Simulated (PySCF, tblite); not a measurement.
# C2GeN2: diradical character

Aim: compute the diradical character of C2GeN2 (`[C-]#[N+][Ge][C]#N`).

Programs: tblite 0.8.0 and PySCF 2.14.0, with routines of our own; each step states its level. All values are computed. Atoms count from 0.

## Step 1: The starting structure

5 atoms, charge 0, high-spin multiplicity 3; geometry from: distance geometry.

## Step 2: Geometry optimisation with GFN2-xTB, multiplicity 3

What the job is given:

```
{"job": {"kind": "relax", "method": "GFN2-xTB"}, "charge": 0, "multiplicity": 3}
Ge     0.037000     1.067900     0.104600
C     -1.524900     0.088300    -0.184300
N     -2.502300    -0.504700    -0.357500
N      1.518800     0.012200     0.232200
C      2.471400    -0.663600     0.333900
```

The run is started by

```sh
$ OMP_NUM_THREADS=1 python exch_run.py task.json out
```

One launch serves the whole session: the jobs run in the order shown.

Log:

```text
step      E/eV     max force
  0    -322.33514    2.120
  1    -322.30838    3.622
  2    -322.40002    0.798
  3    -322.41713    0.499
  4    -322.42841    0.462
  5    -322.42898    0.536
  6    -322.43136    0.167
  7    -322.43304    0.234
  8    -322.43830    0.495
  9    -322.44224    0.419
 10    -322.44443    0.164
 11    -322.44576    0.154
 12    -322.44746    0.271
 13    -322.44895    0.311
 14    -322.45136    0.258
 15    -322.45527    0.297
 16    -322.46133    0.322
 17    -322.46543    0.238
 18    -322.46655    0.158
 19    -322.46678    0.124
 20    -322.46707    0.090
 21    -322.46785    0.160
 22    -322.46871    0.243
 23    -322.46928    0.217
 24    -322.46961    0.117
 25    -322.46974    0.033
 26    -322.46979    0.021
 27    -322.46982    0.042
 28    -322.46985    0.019
```

Relaxation path: (the energy doesn't fall at every step)

| step | energy from step 0 (eV) | largest force (eV/Å) |
| --- | --- | --- |
| 0 | 0.0000 | 2.1201 |
| 1 | 0.0268 | 3.6224 |
| 2 | -0.0649 | 0.7976 |
| 3 | -0.0820 | 0.4993 |
| 4 | -0.0933 | 0.4621 |
| 5 | -0.0938 | 0.5357 |
| 6 | -0.0962 | 0.1671 |
| 7 | -0.0979 | 0.2340 |
| 8 | -0.1032 | 0.4953 |
| 9 | -0.1071 | 0.4194 |
| 10 | -0.1093 | 0.1640 |
| 11 | -0.1106 | 0.1545 |
| 12 | -0.1123 | 0.2707 |
| 13 | -0.1138 | 0.3106 |
| 14 | -0.1162 | 0.2579 |
| 15 | -0.1201 | 0.2975 |
| 16 | -0.1262 | 0.3222 |
| 17 | -0.1303 | 0.2384 |
| 18 | -0.1314 | 0.1584 |
| 19 | -0.1316 | 0.1236 |
| 20 | -0.1319 | 0.0898 |
| 21 | -0.1327 | 0.1602 |
| 22 | -0.1336 | 0.2428 |
| 23 | -0.1341 | 0.2173 |
| 24 | -0.1345 | 0.1167 |
| 25 | -0.1346 | 0.0328 |
| 26 | -0.1346 | 0.0210 |
| 27 | -0.1347 | 0.0418 |
| 28 | -0.1347 | 0.0186 |

Distances of close pairs at the start and the end, largest changes first:

| bond | before (Å) | after (Å) | change (Å) |
| --- | --- | --- | --- |
| Ge0–C1 | 1.866 | 1.942 | +0.076 |
| Ge0–N3 | 1.824 | 1.837 | +0.013 |
| C1–N2 | 1.156 | 1.153 | -0.004 |
| N3–C4 | 1.172 | 1.170 | -0.002 |

The end geometry stands in the next job.

## Step 3: Relaxing the molecule at PBE0-D3(BJ)/def2-SVP, multiplicity 3

What the job is given:

```
{"job": {"kind": "geom", "xc": "PBE0", "basis": "def2-SVP", "d3": "d3bj", "grid": 1, "mult": 3}, "charge": 0, "multiplicity": 3}
Ge     0.075649     1.296713     0.106143
C     -1.419447     0.090113    -0.180078
N     -2.290159    -0.647494    -0.343073
N      1.437820     0.070293     0.223898
C      2.213381    -0.803820     0.287639
```

Log:

```text
step   0  E = -2261.68696081  max force = 0.033521
step   1  E = -2261.69185558  max force = 0.010383
step   2  E = -2261.69304299  max force = 0.003831
step   3  E = -2261.69320115  max force = 0.003228
step   4  E = -2261.69341695  max force = 0.002856
step   5  E = -2261.69353692  max force = 0.002833
step   6  E = -2261.69357002  max force = 0.000938
step   7  E = -2261.69357477  max force = 0.000427
optimisation converged
```

It took 25 s on 1 thread of Intel Xeon 6975P-C, shared host; peak memory 0.35 GiB.

Along the way:

| step | energy from step 0 (eV) | largest force component (eV/Å) |
| --- | --- | --- |
| 0 | 0.0000 | 1.7237 |
| 1 | -0.1332 | 0.5339 |
| 2 | -0.1655 | 0.1970 |
| 3 | -0.1698 | 0.1660 |
| 4 | -0.1757 | 0.1469 |
| 5 | -0.1789 | 0.1457 |
| 6 | -0.1798 | 0.0482 |
| 7 | -0.1800 | 0.0220 |

Distances of close pairs at the start and the end, largest changes first:

| bond | before (Å) | after (Å) | change (Å) |
| --- | --- | --- | --- |
| Ge0–C1 | 1.942 | 1.880 | -0.062 |
| Ge0–N3 | 1.837 | 1.811 | -0.025 |
| N3–C4 | 1.170 | 1.186 | +0.016 |
| C1–N2 | 1.153 | 1.165 | +0.013 |

The end geometry stands in the next job.

| at the end point | value |
| --- | --- |
| point group (found at 0.08 Å tolerance) | Cs |
| dipole moment (D) | n/a |
| ⟨S²⟩ | 2.009 |

## Step 4: Geometry optimisation at PBE0-D3(BJ)/def2-SVP, multiplicity 1 (broken symmetry allowed)

What the job is given:

```
{"job": {"kind": "geom", "xc": "PBE0", "basis": "def2-SVP", "d3": "d3bj", "grid": 1, "mult": 1, "from_first": true, "bs": true}, "charge": 0, "multiplicity": 1}
Ge     0.066964     1.010080     0.086366
C     -1.543306     0.084533    -0.204659
N     -2.586527    -0.401586    -0.387311
N      1.531752    -0.043899     0.241989
C      2.548361    -0.643322     0.358144
```

Log:

```text
step   0  E = -2261.74626076  max force = 0.069191
step   1  E = -2261.75876275  max force = 0.039413
step   2  E = -2261.76496638  max force = 0.008858
step   3  E = -2261.76516588  max force = 0.001100
step   4  E = -2261.76518117  max force = 0.000554
step   5  E = -2261.76518923  max force = 0.000643
step   6  E = -2261.76520322  max force = 0.000659
step   7  E = -2261.76520948  max force = 0.000477
step   8  E = -2261.76521070  max force = 0.000136
optimisation converged
```

Run time: 27 s. Hardware: 1 thread of Intel Xeon 6975P-C, shared host; peak memory 0.35 GiB.

Step by step:

| step | energy from step 0 (eV) | largest force component (eV/Å) |
| --- | --- | --- |
| 0 | 0.0000 | 3.5579 |
| 1 | -0.3402 | 2.0267 |
| 2 | -0.5090 | 0.4555 |
| 3 | -0.5144 | 0.0566 |
| 4 | -0.5149 | 0.0285 |
| 5 | -0.5151 | 0.0331 |
| 6 | -0.5155 | 0.0339 |
| 7 | -0.5156 | 0.0245 |
| 8 | -0.5157 | 0.0070 |

Distances of close pairs at the start and the end, largest changes first:

| bond | before (Å) | after (Å) | change (Å) |
| --- | --- | --- | --- |
| Ge0–C1 | 1.880 | 1.979 | +0.099 |
| Ge0–N3 | 1.811 | 1.867 | +0.055 |
| C1–N2 | 1.165 | 1.163 | -0.002 |
| N3–C4 | 1.186 | 1.185 | -0.001 |

Where it ended (Å):

```
Ge    0.1086    1.3130    0.1109
C    -1.3973    0.0639   -0.1846
N    -2.3745   -0.5401   -0.3656
N     1.3689   -0.0596    0.2180
C     2.3115   -0.7715    0.3158
```

| at the end point | value |
| --- | --- |
| point group (found at 0.08 Å tolerance) | Cs |
| dipole moment (D) | n/a |
| ⟨S²⟩ | 0.000 |

## Step 5: Diradical character: CASSCF and SC-NEVPT2/def2-SVP (2,2), geometry of multiplicity 3

What the job is given:

```
{"job": {"kind": "cas", "basis": "def2-SVP", "active": "magnetic"}, "charge": 0, "high_spin_multiplicity": 3}
Ge     0.066964     1.010080     0.086366
C     -1.543306     0.084533    -0.204659
N     -2.586527    -0.401586    -0.387311
N      1.531752    -0.043899     0.241989
C      2.548361    -0.643322     0.358144
```

Level: CASSCF and SC-NEVPT2/def2-SVP spin states, gas phase.

Log:

```text
start orbitals: natural orbitals of the high-spin HF determinant (converged)
active space: 2 electrons in 2 orbitals, 28 closed; orbitals optimised for multiplicities 3 1
macro   0  E = -2259.5108403625  dE =  0.000e+00  |g| = 1.688e-01
macro   1  E = -2259.5165665261  dE = -5.726e-03  |g| = 6.686e-02
macro   2  E = -2259.5174251499  dE = -8.586e-04  |g| = 5.415e-02
macro   3  E = -2259.5176380649  dE = -2.129e-04  |g| = 1.782e-02
macro   4  E = -2259.5176739335  dE = -3.587e-05  |g| = 9.527e-03
macro   5  E = -2259.5176796440  dE = -5.710e-06  |g| = 2.875e-03
macro   6  E = -2259.5176802771  dE = -6.332e-07  |g| = 8.557e-04
macro   7  E = -2259.5176803862  dE = -1.090e-07  |g| = 3.734e-04
macro   8  E = -2259.5176804097  dE = -2.353e-08  |g| = 2.251e-04
CASSCF converged, mean energy = -2259.5176804097
2S+1 = 3  root 0  E(CAS) = -2259.49265423  E(NEVPT2) = -2260.21387550  occupations 1.000 1.000
2S+1 = 1  root 0  E(CAS) = -2259.54270659  E(NEVPT2) = -2260.27017685  occupations 1.913 0.087
2S+1 = 1  root 1  E(CAS) = -2259.37338948  E(NEVPT2) = -2260.15153776  occupations 1.000 1.000
2S+1 = 1  root 2  E(CAS) = -2259.24988577  E(NEVPT2) = -2260.02465811  occupations 1.913 0.087
D(spin-spin) = -0.2105 cm-1, E/D = 0.136
D(spin-orbit) = -2.7954 cm-1, D(total) = -2.6490 cm-1, E/D = 0.035
```

It took 2.5 s on 1 thread of Intel Xeon 6975P-C, shared host; peak memory 0.36 GiB.

From this job:

| quantity | value |
| --- | --- |
| low less high spin (NEVPT2) | -35.3 kcal/mol |
| diradical index y0 | 0.09 |
| zero-field D | -2.649 cm⁻¹ |

Mulliken spin populations of the high-spin state:

| atom | value (e) |
| --- | --- |
| Ge0 | 1.83 |
| C1 | 0.03 |
| N2 | 0.05 |
| N3 | 0.03 |
| C4 | 0.05 |

Orbitals, density, ELF and potential are computed afterwards from the orbital file.

The spin density lies nearest to Ge0 83 %; C1 6 %.

## Step 6: Diradical character: CASSCF and SC-NEVPT2/def2-SVP (6,6), geometry of multiplicity 3

What the job is given:

```
{"job": {"kind": "cas", "basis": "def2-SVP", "active": "natural", "max": 8}, "charge": 0, "high_spin_multiplicity": 3}
Ge     0.066964     1.010080     0.086366
C     -1.543306     0.084533    -0.204659
N     -2.586527    -0.401586    -0.387311
N      1.531752    -0.043899     0.241989
C      2.548361    -0.643322     0.358144
```

Level: CASSCF and SC-NEVPT2/def2-SVP spin states, gas phase.

Log:

```text
start orbitals: natural orbitals of the high-spin HF determinant (converged)
active space: 6 electrons in 6 orbitals, 26 closed; orbitals optimised for multiplicities 3 1
macro   0  E = -2259.5920012228  dE =  0.000e+00  |g| = 1.869e-01
macro   1  E = -2259.6007040000  dE = -8.703e-03  |g| = 5.812e-02
macro   2  E = -2259.6016525212  dE = -9.485e-04  |g| = 3.052e-02
macro   3  E = -2259.6017355633  dE = -8.304e-05  |g| = 1.475e-02
macro   4  E = -2259.6017718743  dE = -3.631e-05  |g| = 7.104e-03
macro   5  E = -2259.6017891106  dE = -1.724e-05  |g| = 5.177e-03
macro   6  E = -2259.6017959209  dE = -6.810e-06  |g| = 3.111e-03
macro   7  E = -2259.6017984602  dE = -2.539e-06  |g| = 1.602e-03
macro   8  E = -2259.6017990389  dE = -5.787e-07  |g| = 7.050e-04
macro   9  E = -2259.6017991644  dE = -1.256e-07  |g| = 3.116e-04
macro  10  E = -2259.6017991868  dE = -2.243e-08  |g| = 1.058e-04
CASSCF converged, mean energy = -2259.6017991868
2S+1 = 3  root 0  E(CAS) = -2259.57654973  E(NEVPT2) = -2260.20520507  occupations 1.934 1.931 1.001 1.001 0.068 0.065
2S+1 = 3  root 1  E(CAS) = -2259.38683303  E(NEVPT2) = -2260.06627228  occupations 1.943 1.824 1.099 0.899 0.181 0.053
2S+1 = 1  root 0  E(CAS) = -2259.62704864  E(NEVPT2) = -2260.26069454  occupations 1.935 1.930 1.911 0.097 0.069 0.059
2S+1 = 1  root 1  E(CAS) = -2259.46319178  E(NEVPT2) = -2260.14481710  occupations 1.931 1.930 1.002 1.002 0.068 0.067
2S+1 = 1  root 2  E(CAS) = -2259.35377758  E(NEVPT2) = -2260.04034850  occupations 1.772 1.696 1.166 1.096 0.135 0.134
D(spin-spin) = -0.2094 cm-1, E/D = 0.128
D(spin-orbit) = -9.6283 cm-1, D(total) = -9.4843 cm-1, E/D = 0.009
```

Run time: 2 s. Hardware: 1 thread of Intel Xeon 6975P-C, shared host; peak memory 0.36 GiB.

In short:

| quantity | value |
| --- | --- |
| low less high spin (NEVPT2) | -34.8 kcal/mol |
| diradical index y0 | 0.10 |
| zero-field D | -9.484 cm⁻¹ |

## Step 7: Diradical character: HF/def2-SVP, geometry of multiplicity 3

What the job is given:

```
{"job": {"kind": "bs", "xc": "HF", "basis": "def2-SVP", "rks": true, "grid": 1}, "charge": 0, "high_spin_multiplicity": 3}
Ge     0.066964     1.010080     0.086366
C     -1.543306     0.084533    -0.204659
N     -2.586527    -0.401586    -0.387311
N      1.531752    -0.043899     0.241989
C      2.548361    -0.643322     0.358144
```

Method: HF/def2-SVP high-spin, broken-symmetry and restricted single points, gas phase.

Log:

```text
high-spin state, multiplicity 3
final grid: 57440 points
cycle   1  E = -2259.3552266683  dE = -3.391e-02  |g| = 3.828e-01  |ddm| = 2.136e+00
cycle   2  E = -2259.4361169688  dE = -8.089e-02  |g| = 3.303e-01  |ddm| = 6.555e-01
cycle   3  E = -2259.4878899121  dE = -5.177e-02  |g| = 7.424e-02  |ddm| = 2.935e-01
cycle   4  E = -2259.4974907099  dE = -9.601e-03  |g| = 3.233e-02  |ddm| = 1.850e-01
cycle   5  E = -2259.4992389365  dE = -1.748e-03  |g| = 1.542e-02  |ddm| = 7.795e-02
cycle   6  E = -2259.4996966844  dE = -4.577e-04  |g| = 9.178e-03  |ddm| = 3.577e-02
cycle   7  E = -2259.4999334230  dE = -2.367e-04  |g| = 6.897e-03  |ddm| = 2.360e-02
cycle   8  E = -2259.5000696071  dE = -1.362e-04  |g| = 5.936e-03  |ddm| = 1.421e-02
cycle   9  E = -2259.5002396231  dE = -1.700e-04  |g| = 5.346e-03  |ddm| = 1.836e-02
cycle  10  E = -2259.5004640567  dE = -2.244e-04  |g| = 4.643e-03  |ddm| = 2.688e-02
cycle  11  E = -2259.5007891778  dE = -3.251e-04  |g| = 3.443e-03  |ddm| = 4.992e-02
cycle  12  E = -2259.5009389630  dE = -1.498e-04  |g| = 2.552e-03  |ddm| = 3.273e-02
cycle  13  E = -2259.5010229586  dE = -8.400e-05  |g| = 1.623e-03  |ddm| = 2.607e-02
cycle  14  E = -2259.5010565475  dE = -3.359e-05  |g| = 8.204e-04  |ddm| = 2.092e-02
cycle  15  E = -2259.5010603235  dE = -3.776e-06  |g| = 4.764e-04  |ddm| = 4.391e-03
cycle  16  E = -2259.5010616003  dE = -1.277e-06  |g| = 2.649e-04  |ddm| = 3.654e-03
cycle  17  E = -2259.5010618237  dE = -2.234e-07  |g| = 1.520e-04  |ddm| = 1.139e-03
cycle  18  E = -2259.5010618803  dE = -5.661e-08  |g| = 8.418e-05  |ddm| = 3.880e-04
cycle  19  E = -2259.5010619009  dE = -2.062e-08  |g| = 4.421e-05  |ddm| = 2.936e-04
cycle  20  E = -2259.5010619083  dE = -7.384e-09  |g| = 2.703e-05  |ddm| = 1.865e-04
converged SCF energy = -2259.5010619083

broken-symmetry state, M_S = 0, start: spins of the second site flipped
final grid: 28016 points
cycle   1  E = -2259.5107781674  dE = -4.123e-02  |g| = 6.317e-02  |ddm| = 3.647e-01
cycle   2  E = -2259.5231844491  dE = -1.241e-02  |g| = 3.738e-02  |ddm| = 1.944e-01
cycle   3  E = -2259.5302209299  dE = -7.036e-03  |g| = 2.326e-02  |ddm| = 2.027e-01
cycle   4  E = -2259.5318802893  dE = -1.659e-03  |g| = 1.509e-02  |ddm| = 7.827e-02
cycle   5  E = -2259.5332464692  dE = -1.366e-03  |g| = 8.380e-03  |ddm| = 1.028e-01
cycle   6  E = -2259.5337185621  dE = -4.721e-04  |g| = 4.303e-03  |ddm| = 7.221e-02
cycle   7  E = -2259.5338338603  dE = -1.153e-04  |g| = 2.130e-03  |ddm| = 3.771e-02
cycle   8  E = -2259.5338639700  dE = -3.011e-05  |g| = 1.151e-03  |ddm| = 2.155e-02
cycle   9  E = -2259.5338701503  dE = -6.180e-06  |g| = 7.839e-04  |ddm| = 8.516e-03
cycle  10  E = -2259.5338726675  dE = -2.517e-06  |g| = 5.423e-04  |ddm| = 4.177e-03
cycle  11  E = -2259.5338742266  dE = -1.559e-06  |g| = 3.513e-04  |ddm| = 3.637e-03
cycle  12  E = -2259.5338748811  dE = -6.545e-07  |g| = 2.430e-04  |ddm| = 1.910e-03
cycle  13  E = -2259.5338752110  dE = -3.299e-07  |g| = 1.701e-04  |ddm| = 1.177e-03
cycle  14  E = -2259.5338753252  dE = -1.143e-07  |g| = 1.218e-04  |ddm| = 6.347e-04
cycle  15  E = -2259.5338754067  dE = -8.151e-08  |g| = 8.218e-05  |ddm| = 5.485e-04
cycle  16  E = -2259.5338754389  dE = -3.217e-08  |g| = 5.429e-05  |ddm| = 3.755e-04
cycle  17  E = -2259.5338754533  dE = -1.441e-08  |g| = 3.239e-05  |ddm| = 2.565e-04
cycle  18  E = -2259.5338754581  dE = -4.777e-09  |g| = 1.955e-05  |ddm| = 1.567e-04
converged SCF energy = -2259.5338754581

<S^2> high spin = 2.1328, broken symmetry = 0.2761
E(HS) - E(BS) = 7201.74 cm-1
J_noodleman = -7201.74 cm-1
J_unprojected = -3600.87 cm-1
J_yamaguchi = -3878.74 cm-1

restricted closed-shell singlet
final grid: 28016 points
cycle   1  E = -2259.5308248241  dE = -1.216e-02  |g| = 6.690e-02  |ddm| = 4.108e-01
cycle   2  E = -2259.5316173082  dE = -7.925e-04  |g| = 5.067e-02  |ddm| = 1.033e-01
cycle   3  E = -2259.5321483572  dE = -5.310e-04  |g| = 1.131e-02  |ddm| = 3.869e-02
cycle   4  E = -2259.5322378475  dE = -8.949e-05  |g| = 6.284e-03  |ddm| = 1.693e-02
cycle   5  E = -2259.5322737633  dE = -3.592e-05  |g| = 2.727e-03  |ddm| = 1.109e-02
cycle   6  E = -2259.5322854836  dE = -1.172e-05  |g| = 1.153e-03  |ddm| = 7.656e-03
cycle   7  E = -2259.5322874230  dE = -1.939e-06  |g| = 5.107e-04  |ddm| = 3.290e-03
cycle   8  E = -2259.5322877300  dE = -3.070e-07  |g| = 2.849e-04  |ddm| = 1.122e-03
cycle   9  E = -2259.5322878315  dE = -1.014e-07  |g| = 1.111e-04  |ddm| = 7.310e-04
cycle  10  E = -2259.5322878511  dE = -1.961e-08  |g| = 4.785e-05  |ddm| = 3.176e-04
cycle  11  E = -2259.5322878548  dE = -3.683e-09  |g| = 1.727e-05  |ddm| = 1.411e-04
converged SCF energy = -2259.5322878548
```

It took 1.5 s on 1 thread of Intel Xeon 6975P-C, shared host; peak memory 0.36 GiB.

J and the spin gap of this run are not to be taken as properties: the broken-symmetry state has ⟨S²⟩ 0.28 where antiparallel sites give about 1.0, so the electrons meant to stay apart are largely paired.

In short:

| quantity | value |
| --- | --- |
| closed shell less high spin | -19.6 kcal/mol |

(Part 1 of 4 ends here.)
